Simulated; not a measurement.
# GaPtC4N4: one candidate of a structure search, part 4 of 4

Where does this trial cell of GaPtC4N4 go when cell and atoms are let free?

DFT PBE, scalar-relativistic, plane waves, PAW.

### 7 Full relaxation

The end of the coarse run is made exact in the group found at a tolerance of 0.06 Å and reduced to its primitive cell.

The input, input.yaml:

```yaml
crystal:
  lattice:
    - [7.2923588735, 0.0, 0.0]
    - [0.0, 7.2923588735, 0.0]
    - [0.0, 0.0, 3.4778597149]
  atoms:
    - { symbol: Ga, position: [0.0, 0.0, 0.0] }
    - { symbol: Pt, position: [0.5, 0.5, 0.0] }
    - { symbol: C, position: [0.1975153684, 0.8024846316, 0.0] }
    - { symbol: C, position: [0.8024846316, 0.1975153684, 0.0] }
    - { symbol: C, position: [0.1975153684, 0.1975153684, 0.0] }
    - { symbol: C, position: [0.8024846316, 0.8024846316, 0.0] }
    - { symbol: "N", position: [0.3105775312, 0.6894224688, 0.0] }
    - { symbol: "N", position: [0.6894224688, 0.3105775312, 0.0] }
    - { symbol: "N", position: [0.3105775312, 0.3105775312, 0.0] }
    - { symbol: "N", position: [0.6894224688, 0.6894224688, 0.0] }
basis:
  ecutwfc: 420
kpoints:
  mp_grid: { grid: [6, 6, 12] }
hamiltonian:
  xc: pbe
scf:
  occupations: { method: gaussian, width: 0.1 }
output:
  forces: true
  stress: true
  eigenvalues: true
relax:
  adjacent_minimum: "off"
  f_tol: 0.01
  max_steps: 80
  cell: { stress_tol: 0.05 }
```

The run is started by

```sh
$ dft run input.yaml --threads 1 --pin off --max-ram 2560MiB --backend cpu --events-out ev --progress --plain --runs-dir out
```

Log:

```text
Warning: RAYON_NUM_THREADS=1 ignored (pool sized by the plan → 1); use --threads N
Engine: dft, aarch64-unknown-linux-gnu
Pseudopotentials: kind: paw
Pseudopotential: Ga, paw, valence charge 13, recommended cutoff 420 eV (normal), Ga.paw
Pseudopotential: Pt, paw, valence charge 18, recommended cutoff 420 eV (normal), Pt.paw
Pseudopotential: C, paw, valence charge 4, recommended cutoff 420 eV (normal), C.paw
Pseudopotential: N, paw, valence charge 5, recommended cutoff 420 eV (normal), N.paw
Functional definition: PBE
  parameter kappa = 0.804
  parameter beta = 0.06672455060314922
  exchange = pbe_x(kappa = kappa, mu = beta*pi^2/3)
  correlation = pbe_c(beta = beta)
Crystal: 10 atoms, lattice volume = 184.947 Å³
Basis set: ecut = 420 eV, 3603 PW (Γ), exchange–correlation on 100×100×48 points (8 copies of the dense FFT grid, shifted against one another)
Bands: 44, of which v1, the nominal top of the filled ones, is band 34 counted from 1 (33 counted from 0)
Symmetry: 16 space group operations
Space group: P4/mmm (ITA 123), of the structure as read, at distance tolerance 5.7e-5 Å
k-points: 70 of 432
Non-local potential: Ga, projectors of the file, l = 0: 2, l = 1: 2, l = 2: 3, l = 3: 1
Non-local potential: Pt, projectors of the file, l = 0: 3, l = 1: 2, l = 2: 2, l = 3: 1
Non-local potential: C, projectors of the file, l = 0: 2, l = 1: 2, l = 2: 1
Non-local potential: N, projectors of the file, l = 0: 2, l = 1: 2, l = 2: 1
PAW form: soft (Blöchl's): semilocal exchange-correlation on the pseudo side does not see the compensation charge
PAW one-centre angular grid: Ga, 590 points (default); XC on 64 Gauss nodes
PAW one-centre angular grid: Pt, 590 points (default); XC on 64 Gauss nodes
PAW one-centre angular grid: C, 110 points (default); XC on 64 Gauss nodes
PAW one-centre angular grid: N, 110 points (default); XC on 64 Gauss nodes
Initial density: superposition of atomic densities (neutral atoms: chi_scale 0, normalization atom), corrected by the library's trained network
Initial wavefunctions: pseudopotential atomic-orbital guess
Functional: x = pbe(κ = 0.804, μ = 0.2195149727645171), c = pbe(β = 0.06672455060314922)
SCF iter   1: F=—  HF=-18840.673655 eV  |F-HF|=—  |Δ(HF+E_count)|=         —  Δρ=6.73e-3  dr2=1.90e-1  ethr=1.77e-3  ⟨swp⟩=5.8  Hψ=12997  notcnv=0
preconditioner: auto → LDOS  [metal: Δε(μ)=0.054 eV  Ē_g=12.650 eV  σ=0.100 eV  W_gap=0.29  n_scr=38 (ndim 8)  ℏωp=21.0 eV  f_vac=0.249  D(μ)=0.92/eV (n_scr^D=4)  β→1.0]
SCF iter   2: F=—  HF=-18840.650610 eV  |F-HF|=—  |Δ(HF+E_count)|=   2.30e-2  Δρ=5.05e-3  dr2=8.11e-2  ethr=2.83e-4  ⟨swp⟩=2.0  Hψ=5638  notcnv=0  defer=242
SCF iter   3: F=—  HF=-18840.657879 eV  |F-HF|=—  |Δ(HF+E_count)|=   7.27e-3  Δρ=6.13e-3  dr2=1.19e-1  ethr=1.21e-4  ⟨swp⟩=2.0  Hψ=5396  notcnv=0  defer=242
SCF iter   4: F=—  HF=-18840.636047 eV  |F-HF|=—  |Δ(HF+E_count)|=   2.18e-2  Δρ=1.17e-3  dr2=4.35e-3  ethr=1.21e-4  ⟨swp⟩=2.0  Hψ=4991  notcnv=0  defer=200
SCF iter   5: F=—  HF=-18840.635977 eV  |F-HF|=—  |Δ(HF+E_count)|=   7.04e-5  Δρ=4.86e-4  dr2=3.18e-4  ethr=6.49e-6  ⟨swp⟩=2.0  Hψ=4781  notcnv=0  defer=191
SCF iter   6: F=—  HF=-18840.636029 eV  |F-HF|=—  |Δ(HF+E_count)|=   5.24e-5  Δρ=1.87e-4  dr2=4.89e-5  ethr=4.75e-7  ⟨swp⟩=2.0  Hψ=4579  notcnv=0  defer=191
SCF iter   7: F=—  HF=-18840.636065 eV  |F-HF|=—  |Δ(HF+E_count)|=   3.60e-5  Δρ=6.18e-5  dr2=3.96e-6  ethr=7.30e-8  ⟨swp⟩=2.0  Hψ=4565  notcnv=0  defer=191
SCF iter   8: F=—  HF=-18840.636076 eV  |F-HF|=—  |Δ(HF+E_count)|=   1.08e-5  Δρ=2.34e-5  dr2=8.21e-7  ethr=5.92e-9  ⟨swp⟩=2.0  Hψ=4596  notcnv=0  defer=191
SCF iter   9: F=—  HF=-18840.636077 eV  |F-HF|=—  |Δ(HF+E_count)|=   8.91e-7  Δρ=1.14e-5  dr2=2.19e-7  ethr=1.23e-9  ⟨swp⟩=2.0  Hψ=4929  notcnv=0  defer=191
SCF iter  10: F=-18840.636077 eV  HF=-18840.636077 eV  |F-HF|=1.35e-8  |Δ(HF+E_count)|=   8.41e-8  Δρ=2.56e-6  dr2=6.66e-9  ethr=1.49e-10  ⟨swp⟩=9.8  Hψ=12384  notcnv=0
SCF 1 converged in 10 iterations: F = -18840.636077 eV  dr2 = 6.66e-9
relax step   1: F+E_penalty+E_count = -18840.63607684 eV  Δ(F+E_penalty+E_count) = +0.000e0 eV  max|allowed force component| = 1.189e-2 eV/Å  Δτ_max = 0.0000 Å  P = -0.017 GPa  Ω = 184.947 Å³  (10 SCF iters, dr2 threshold 1.00e-7 eV, accepted)
Crystal: 10 atoms, lattice volume = 183.598 Å³
Basis set: ecut = 420 eV, 3587 PW (Γ), exchange–correlation on 100×100×48 points (8 copies of the dense FFT grid, shifted against one another)
Initial density: handed on by an earlier stage of this run
Initial wavefunctions: those handed on with the density
iter 1 solved again at ethr=4.11e-6 eV; its pass at ethr=3.10e-3 eV (dr2=2.75e-3 eV) is discarded
SCF iter   1: F=—  HF=-18840.640558 eV  |F-HF|=—  |Δ(HF+E_count)|=         —  Δρ=8.91e-4  dr2=2.60e-3  ethr=4.11e-6  ⟨swp⟩=2.0  Hψ=14722  notcnv=0
preconditioner: auto → LDOS  [metal: Δε(μ)=0.046 eV  Ē_g=12.618 eV  σ=0.100 eV  W_gap=0.25  n_scr=38 (ndim 8)  ℏωp=21.0 eV  f_vac=0.246  D(μ)=0.95/eV (n_scr^D=4)  β→1.0]
SCF iter   2: F=—  HF=-18840.641623 eV  |F-HF|=—  |Δ(HF+E_count)|=   1.07e-3  Δρ=1.49e-3  dr2=8.85e-3  ethr=3.88e-6  ⟨swp⟩=2.0  Hψ=5359  notcnv=0  recentre
SCF iter   3: F=—  HF=-18840.640121 eV  |F-HF|=—  |Δ(HF+E_count)|=   1.50e-3  Δρ=3.35e-4  dr2=3.67e-4  ethr=3.88e-6  ⟨swp⟩=2.0  Hψ=4535  notcnv=0
SCF iter   4: F=—  HF=-18840.640070 eV  |F-HF|=—  |Δ(HF+E_count)|=   5.08e-5  Δρ=7.63e-5  dr2=1.11e-5  ethr=5.48e-7  ⟨swp⟩=2.2  Hψ=5131  notcnv=0
SCF iter   5: F=—  HF=-18840.640055 eV  |F-HF|=—  |Δ(HF+E_count)|=   1.50e-5  Δρ=2.67e-5  dr2=2.01e-6  ethr=1.66e-8  ⟨swp⟩=2.0  Hψ=5147  notcnv=0
SCF iter   6: F=—  HF=-18840.640055 eV  |F-HF|=—  |Δ(HF+E_count)|=   1.21e-8  Δρ=9.33e-6  dr2=2.81e-7  ethr=3.01e-9  ⟨swp⟩=1.9  Hψ=3177  notcnv=0
SCF iter   7: F=-18840.640055 eV  HF=-18840.640055 eV  |F-HF|=1.21e-8  |Δ(HF+E_count)|=   5.13e-8  Δρ=3.40e-6  dr2=2.94e-8  ethr=1.77e-10  ⟨swp⟩=5.4  Hψ=11318  notcnv=0
SCF 2 converged in 7 iterations: F = -18840.640055 eV  dr2 = 2.94e-8
relax step   2: F+E_penalty+E_count = -18840.64005536 eV  Δ(F+E_penalty+E_count) = -3.979e-3 eV  max|allowed force component| = 1.051e-2 eV/Å  Δτ_max = 0.0003 Å  P = +0.026 GPa  Ω = 183.598 Å³  energy of the carried Pulay correction = +2.855e-3 eV  (7 SCF iters, dr2 threshold 1.18e-7 eV, accepted)
Crystal: 10 atoms, lattice volume = 183.501 Å³
iter 1 solved again at ethr=2.81e-8 eV; its pass at ethr=3.10e-3 eV (dr2=1.89e-5 eV) is discarded
SCF iter   1: F=—  HF=-18840.640308 eV  |F-HF|=—  |Δ(HF+E_count)|=         —  Δρ=9.40e-5  dr2=1.31e-5  ethr=2.81e-8  ⟨swp⟩=3.0  Hψ=14068  notcnv=0
preconditioner: auto → LDOS  [metal: Δε(μ)=0.045 eV  Ē_g=12.613 eV  σ=0.100 eV  W_gap=0.24  n_scr=38 (ndim 8)  ℏωp=21.1 eV  f_vac=0.247  D(μ)=0.96/eV (n_scr^D=4)  β→1.0]
SCF iter   2: F=—  HF=-18840.640299 eV  |F-HF|=—  |Δ(HF+E_count)|=   9.25e-6  Δρ=9.08e-5  dr2=2.56e-5  ethr=1.96e-8  ⟨swp⟩=2.0  Hψ=5428  notcnv=0
SCF iter   3: F=—  HF=-18840.640292 eV  |F-HF|=—  |Δ(HF+E_count)|=   6.73e-6  Δρ=3.26e-5  dr2=3.96e-6  ethr=1.96e-8  ⟨swp⟩=2.0  Hψ=5355  notcnv=0
SCF iter   4: F=—  HF=-18840.640294 eV  |F-HF|=—  |Δ(HF+E_count)|=   2.01e-6  Δρ=1.20e-5  dr2=2.92e-7  ethr=5.91e-9  ⟨swp⟩=2.1  Hψ=4176  notcnv=0
SCF iter   5: F=—  HF=-18840.640294 eV  |F-HF|=—  |Δ(HF+E_count)|=   5.38e-8  Δρ=3.87e-6  dr2=5.29e-8  ethr=4.35e-10  ⟨swp⟩=2.0  Hψ=5105  notcnv=0
SCF iter   6: F=—  HF=-18840.640294 eV  |F-HF|=—  |Δ(HF+E_count)|=   3.90e-9  Δρ=1.45e-6  dr2=7.02e-9  ethr=1.03e-11  ⟨swp⟩=4.0  Hψ=11219  notcnv=0
SCF iter   7: F=-18840.640294 eV  HF=-18840.640294 eV  |F-HF|=7.28e-11  |Δ(HF+E_count)|=  7.31e-10  Δρ=4.22e-7  dr2=4.55e-10  ethr=1.03e-11  ⟨swp⟩=4.0  Hψ=9176  notcnv=0
the search or the solves at the SCF's close seem to have found levels that the self-consistency loop had missed (the run counts 1). By its estimate they hold under 1e-12 electrons; where the run keeps them, the occupations were computed again with them
SCF 3 converged in 7 iterations: F = -18840.640294 eV  dr2 = 4.55e-10
relax step   3: F+E_penalty+E_count = -18840.64029401 eV  Δ(F+E_penalty+E_count) = -2.386e-4 eV  max|allowed force component| = 1.779e-3 eV/Å  Δτ_max = 0.0003 Å  P = +0.004 GPa  Ω = 183.501 Å³  energy of the carried Pulay correction = +3.062e-3 eV  (7 SCF iters, dr2 threshold 6.90e-9 eV, accepted)
Initial wavefunctions: pseudopotential atomic-orbital guess (no wavefunctions were taken with the density)
iter 1 solved again at ethr=1.06e-7 eV; its pass at ethr=3.10e-3 eV (dr2=7.09e-5 eV) is discarded
SCF iter   1: F=—  HF=-18840.637305 eV  |F-HF|=—  |Δ(HF+E_count)|=         —  Δρ=4.55e-5  dr2=5.15e-7  ethr=1.06e-7  ⟨swp⟩=3.5  Hψ=21284  notcnv=0
preconditioner: auto → LDOS  [metal: Δε(μ)=0.045 eV  Ē_g=12.612 eV  σ=0.100 eV  W_gap=0.24  n_scr=38 (ndim 8)  ℏωp=21.1 eV  f_vac=0.247  D(μ)=0.96/eV (n_scr^D=4)  β→1.0]
SCF iter   2: F=—  HF=-18840.637302 eV  |F-HF|=—  |Δ(HF+E_count)|=   3.31e-6  Δρ=1.25e-5  dr2=2.43e-7  ethr=7.69e-10  ⟨swp⟩=2.0  Hψ=5156  notcnv=0
SCF iter   3: F=—  HF=-18840.637302 eV  |F-HF|=—  |Δ(HF+E_count)|=   1.35e-8  Δρ=8.16e-6  dr2=1.24e-7  ethr=3.62e-10  ⟨swp⟩=2.0  Hψ=5148  notcnv=0
SCF iter   4: F=—  HF=-18840.637302 eV  |F-HF|=—  |Δ(HF+E_count)|=   1.82e-8  Δρ=2.52e-6  dr2=1.15e-8  ethr=1.86e-10  ⟨swp⟩=2.7  Hψ=5128  notcnv=0
SCF iter   5: F=—  HF=-18840.637302 eV  |F-HF|=—  |Δ(HF+E_count)|=   2.90e-9  Δρ=8.95e-7  dr2=1.77e-9  ethr=1.72e-11  ⟨swp⟩=2.0  Hψ=4836  notcnv=0
SCF iter   6: F=-18840.637302 eV  HF=-18840.637302 eV  |F-HF|=6.18e-11  |Δ(HF+E_count)|=  5.82e-11  Δρ=1.78e-7  dr2=5.31e-11  ethr=1.00e-12  ⟨swp⟩=3.9  Hψ=12979  notcnv=0
SCF 4 converged in 6 iterations: F = -18840.637302 eV  dr2 = 5.31e-11
relax step   4: F+E_penalty+E_count = -18840.63730170 eV  Δ(F+E_penalty+E_count) = +2.992e-3 eV  max|allowed force component| = 1.593e-3 eV/Å  Δτ_max = 0.0000 Å  P = -0.020 GPa  Ω = 183.501 Å³  stress off target by 3.04e-2 GPa  SCF on the basis re-selected at this cell (its energy is not comparable with the rows above)  (6 SCF iters)
basis re-selected at this cell: Δ(F+E_penalty+E_count) = +2.992e-3 eV, ΔP = -0.025 GPa vs the last step (what re-selecting the basis moved, of the pressure what is left beyond the Pulay correction that the steps carried, after the strain that the cell walked since its last selection, with what the two solves' SCF thresholds leave and, on support functions, any second-order correction that the steps lacked; it is no measure of the basis error at this ecutwfc). This SCF's stress stands 3.04e-2 GPa from its target on what of the cell is left free (relax.cell.stress_tol is 5.00e-2 GPa) and its largest allowed force component is 1.59e-3 eV/Å (relax.f_tol is 1.00e-2 eV/Å): within both
SCF converged after 6 iterations
Free energy (F): -18840.637302 eV
Harris-Foulkes:  -18840.637302 eV  (|F-HF|=6.18e-11)
Internal energy: -18840.632514 eV  (E = F + TS)
E sigma→0 (E₀):  -18840.634908 eV
Entropy (-TS):   -0.004787 eV (-0.479 meV/atom)
Fermi energy:    3.877088 eV
--- Per-component energies (eV) ---
  E_band       = -827.030590
  E_kinetic    = 1607.756333
  E_local      = -8645.870193  (includes V_loc(G=0)·N_el)
  E_nonlocal   = 929.481687
  E_hartree    = 3488.133975
  E_xc         = -746.305945
  E_vxc        = -880.963778  (∫ρ·V_xc dr)
  E_paw        = -12355.517852  (= ΣΔE_a)
  E_vpaw       = -813.702764  (= ΣTr[D̂ρ^β])
  E_aug_tail   = 0.000500  (compensation charges beyond the density's cutoff)
  E_ewald      = -3118.311018
  E_smearing   = -0.004787  (= −TS)
  E_closure    = 0.000000  (closes the sum)
  Σ components = -18840.637302   (vs F -18840.637302, Δ=0.00e0)
--- Forces (eV/Å), atoms counted from 1 ---
  atom   1  Ga    -0.00000000    -0.00000000     0.00000000
  atom   2  Pt     0.00000000     0.00000000     0.00000000
  atom   3  C      0.00159336    -0.00159336     0.00000000
  atom   4  C     -0.00159336     0.00159336     0.00000000
  atom   5  C      0.00159336     0.00159336     0.00000000
  atom   6  C     -0.00159336    -0.00159336     0.00000000
  atom   7  N     -0.00096326     0.00096326     0.00000000
  atom   8  N      0.00096326    -0.00096326     0.00000000
  atom   9  N     -0.00096326    -0.00096326     0.00000000
  atom  10  N      0.00096326     0.00096326     0.00000000
  max |Σ_I F_I| component: 3.47e-17 eV/Å
--- Stress (GPa, compression-positive) ---
       -0.015346       0.000000       0.000000
        0.000000      -0.015346       0.000000
        0.000000       0.000000      -0.030442
  P = ⅓ Tr σ = -0.0204 GPa (-0.204 kbar)
--- Band table (eV; the first three rows and the last of 70) ---
  k-point 0: bands = ["-96.1699", "-50.7703", "-50.7703", "-49.6096", "-15.7351", "-15.4597", "-15.4453", "-15.4453", "-11.9158", "-11.8946", "-11.7218", "-11.7218", "-11.6361", "-7.8316", "-6.9918", "-5.8775", "-5.2268", "-5.2268", "-3.5316", "-2.6186", "-2.6186", "-1.7725", "-1.7725", "-1.3993", "-1.3993", "-1.2387", "-0.8022", "-0.7631", "-0.2549", "-0.2313", "0.2626", "1.1833", "1.1833", "5.3944", "5.7251", "5.9415", "6.0562", "6.7479", "6.7479", "8.0476", "8.0476", "8.0852", "8.2319", "8.8869"]
  k-point 1: bands = ["-96.1699", "-50.7702", "-50.7702", "-49.6106", "-15.7273", "-15.4534", "-15.4386", "-15.4386", "-11.9126", "-11.8942", "-11.7235", "-11.7235", "-11.6359", "-7.8109", "-6.9877", "-5.8476", "-5.2110", "-5.2110", "-3.5199", "-2.6105", "-2.6105", "-1.8296", "-1.8296", "-1.3873", "-1.3873", "-1.3558", "-0.8801", "-0.7565", "-0.1999", "-0.1141", "0.2733", "1.1398", "1.1398", "5.0450", "5.8189", "5.9507", "6.0770", "6.7657", "6.7657", "7.9006", "7.9006", "7.9991", "8.3973", "8.8931"]
  k-point 2: bands = ["-96.1699", "-50.7700", "-50.7700", "-49.6134", "-15.7058", "-15.4363", "-15.4198", "-15.4198", "-11.9041", "-11.8932", "-11.7282", "-11.7282", "-11.6353", "-7.7543", "-6.9765", "-5.7610", "-5.1673", "-5.1673", "-3.4880", "-2.5910", "-2.5910", "-1.9756", "-1.9756", "-1.6291", "-1.3575", "-1.3575", "-1.0695", "-0.7387", "-0.1331", "0.2436", "0.3027", "1.0214", "1.0214", "4.3011", "5.9738", "6.0313", "6.1351", "6.8137", "6.8137", "7.5414", "7.5414", "7.7745", "8.6344", "8.9096"]
  k-point 69: bands = ["-96.1697", "-50.7692", "-50.7692", "-49.6248", "-15.5688", "-15.4146", "-15.3428", "-15.3428", "-11.8917", "-11.8676", "-11.7473", "-11.7473", "-11.6327", "-7.2731", "-7.1739", "-5.3214", "-4.9086", "-4.9086", "-3.1800", "-2.7324", "-2.7324", "-2.6356", "-2.6356", "-2.2359", "-2.1598", "-1.2471", "-0.9620", "-0.9620", "0.1560", "0.5417", "0.5417", "1.0143", "2.2712", "2.5122", "5.0785", "5.4486", "6.3967", "6.3967", "6.4241", "6.9858", "6.9858", "8.0434", "8.6935", "8.7953"]
--- Relaxed structure (3 steps of the walk, 3 accepted, 1 SCFs on fresh bases) ---
  F+E_penalty+E_count = -18840.63730170 eV   max|allowed force component| = 1.593e-3 eV/Å   (the final SCF, on the basis selected at the relaxed cell)
  cell:  # Å, volume = 183.5009 Å³
    - [7.29538170868249, 4.6219695721293014e-35, 0.0]
    - [4.6219695721293014e-35, 7.29538170868249, 0.0]
    - [0.0, 0.0, 3.4477999670158224]
  atoms:
    - { symbol: Ga, position: [-1.6261488864261542e-22, -7.898437448354463e-22, 0.0] }
    - { symbol: Pt, position: [0.5, 0.5, 0.0] }
    - { symbol: C, position: [0.19757276396224493, 0.802427236037755, 0.0] }
    - { symbol: C, position: [0.802427236037755, 0.19757276396224493, 0.0] }
    - { symbol: C, position: [0.19757276396224493, 0.19757276396224493, 0.0] }
    - { symbol: C, position: [0.802427236037755, 0.802427236037755, 0.0] }
    - { symbol: N, position: [0.31057939440313337, 0.6894206055968665, 0.0] }
    - { symbol: N, position: [0.6894206055968665, 0.31057939440313337, 0.0] }
    - { symbol: N, position: [0.31057939440313337, 0.31057939440313337, 0.0] }
    - { symbol: N, position: [0.6894206055968665, 0.6894206055968665, 0.0] }
```

Run time: 2.7 min. Hardware: 1 thread of Arm Neoverse V1, shared host; peak memory 0.71 GiB.

Step by step:

```
step  energy from step 1 (eV/cell)  largest force component (eV/Å)  pressure (GPa)  volume (Å³)
   1                        0.0000                          0.0119           -0.02       184.95
   2                       -0.0040                          0.0105            0.03       183.60
   3                       -0.0042                          0.0018            0.00       183.50
   4                       -0.0012                          0.0016           -0.02       183.50
```

Step 1 is the start. Step 4 repeats the geometry before it on a plane-wave basis chosen anew for that cell, so its energy need not be comparable with the rows above.

|  | before | after | change |
| --- | --- | --- | --- |
| a (Å) | 7.292 | 7.295 | 0.0 % |
| b (Å) | 7.292 | 7.295 | 0.0 % |
| c (Å) | 3.478 | 3.448 | -0.9 % |
| volume (Å³/atom) | 18.49 | 18.35 | -0.8 % |
| shortest distance (Å) | 1.166 | 1.166 | 0.0 % |
| space group (0.01 Å) | P4/mmm | P4/mmm | same |

The run keeps the 16 symmetry operations of the start, so it could not have lowered the symmetry.

### 8 Changing settings: pseudopotentials.kind nc, ecutwfc left out

The input, input.yaml:

```yaml
crystal:
  lattice:
    - [7.2953817087, 0.0, 0.0]
    - [0.0, 7.2953817087, 0.0]
    - [0.0, 0.0, 3.447799967]
  atoms:
    - { symbol: Ga, position: [0.0, 0.0, 0.0] }
    - { symbol: Pt, position: [0.5, 0.5, 0.0] }
    - { symbol: C, position: [0.197572764, 0.802427236, 0.0] }
    - { symbol: C, position: [0.802427236, 0.197572764, 0.0] }
    - { symbol: C, position: [0.197572764, 0.197572764, 0.0] }
    - { symbol: C, position: [0.802427236, 0.802427236, 0.0] }
    - { symbol: "N", position: [0.3105793944, 0.6894206056, 0.0] }
    - { symbol: "N", position: [0.6894206056, 0.3105793944, 0.0] }
    - { symbol: "N", position: [0.3105793944, 0.3105793944, 0.0] }
    - { symbol: "N", position: [0.6894206056, 0.6894206056, 0.0] }
kpoints:
  mp_grid: { grid: [6, 6, 12] }
hamiltonian:
  xc: pbe
  pseudopotentials: { kind: nc }
scf:
  occupations: { method: gaussian, width: 0.1 }
output:
  forces: true
  eigenvalues: true
  stress: true
```

The run is started by

```sh
$ dft run input.yaml --threads 1 --pin off --max-ram 2560MiB --backend cpu --events-out ev --progress --plain --runs-dir out
```

Log, shortened:

```text
Warning: RAYON_NUM_THREADS=1 ignored (pool sized by the plan → 1); use --threads N
[...]
Pseudopotentials: kind: nc
Pseudopotential: Ga, nc, valence charge 13, recommended cutoff 1088.45545 eV (normal), Ga.nc.paw
Pseudopotential: Pt, nc, valence charge 18, recommended cutoff 1142.878222 eV (normal), Pt.nc.paw
Pseudopotential: C, nc, valence charge 4, recommended cutoff 1115.666836 eV (normal), C.nc.paw
[...]
  atom   5  C      0.01316011     0.01316011     0.00000000
  atom   6  C     -0.01316011    -0.01316011     0.00000000
  atom   7  N     -0.01636072     0.01636072     0.00000000
  atom   8  N      0.01636072    -0.01636072     0.00000000
[...]
--- Stress (GPa, compression-positive) ---
        0.019222       0.000000       0.000000
        0.000000       0.019222       0.000000
        0.000000       0.000000      -0.030616
  P = ⅓ Tr σ = 0.0026 GPa (0.026 kbar)
--- Band table (eV; the first three rows and the last of 70) ---
[...]
```

It took 3.1 min on 1 thread of Arm Neoverse V1, shared host; peak memory 1.7 GiB.

```tsv
run	ending	energy change	pressure (GPa)	gap (eV)	force (eV/Å)	cycles	time
step 7	converged	-	0.0	0.00	0.00	-	2.7 min
variant	converged	not comparable	0.0	0.00	0.02	10	3.1 min
```

After a change of potentials the difference of the totals has no physical meaning; the largest force goes from 0.00 to 0.02 eV/Å. The cutoff changed too.

### 9 What came out

What follows sums up all 4 parts. Changes of volume or cell count from the first structure of part 1.

| quantity | value |
| --- | --- |
| symmetry at the end (tolerance 0.05 Å) | space group P4/mmm (No. 123) |
| conventional cell | a = 7.295 Å, b = 7.295 Å, c = 3.448 Å, α = 90.00°, β = 90.00°, γ = 90.00° |
| volume | 18.35 Å³/atom |
| energy over the elements (uncorrected; H, N, O, F and Cl as molecules) | +0.52 eV/atom |
| gap on the mesh | none (metal) |

The space group P4/mmm (No. 123) is kept, and the volume per atom shrinks by 4.9 % from the first guess. The formation energy is positive, so the separate elements lie lower. No finished test with a distortion of lower symmetry is shown, so the end may be a saddle point. The runs treat Pt without spin-orbit coupling. A spin-polarised run here lost its starting moments, which speaks against magnetism, though one start doesn't rule it out. Other magnetic orders were not searched.
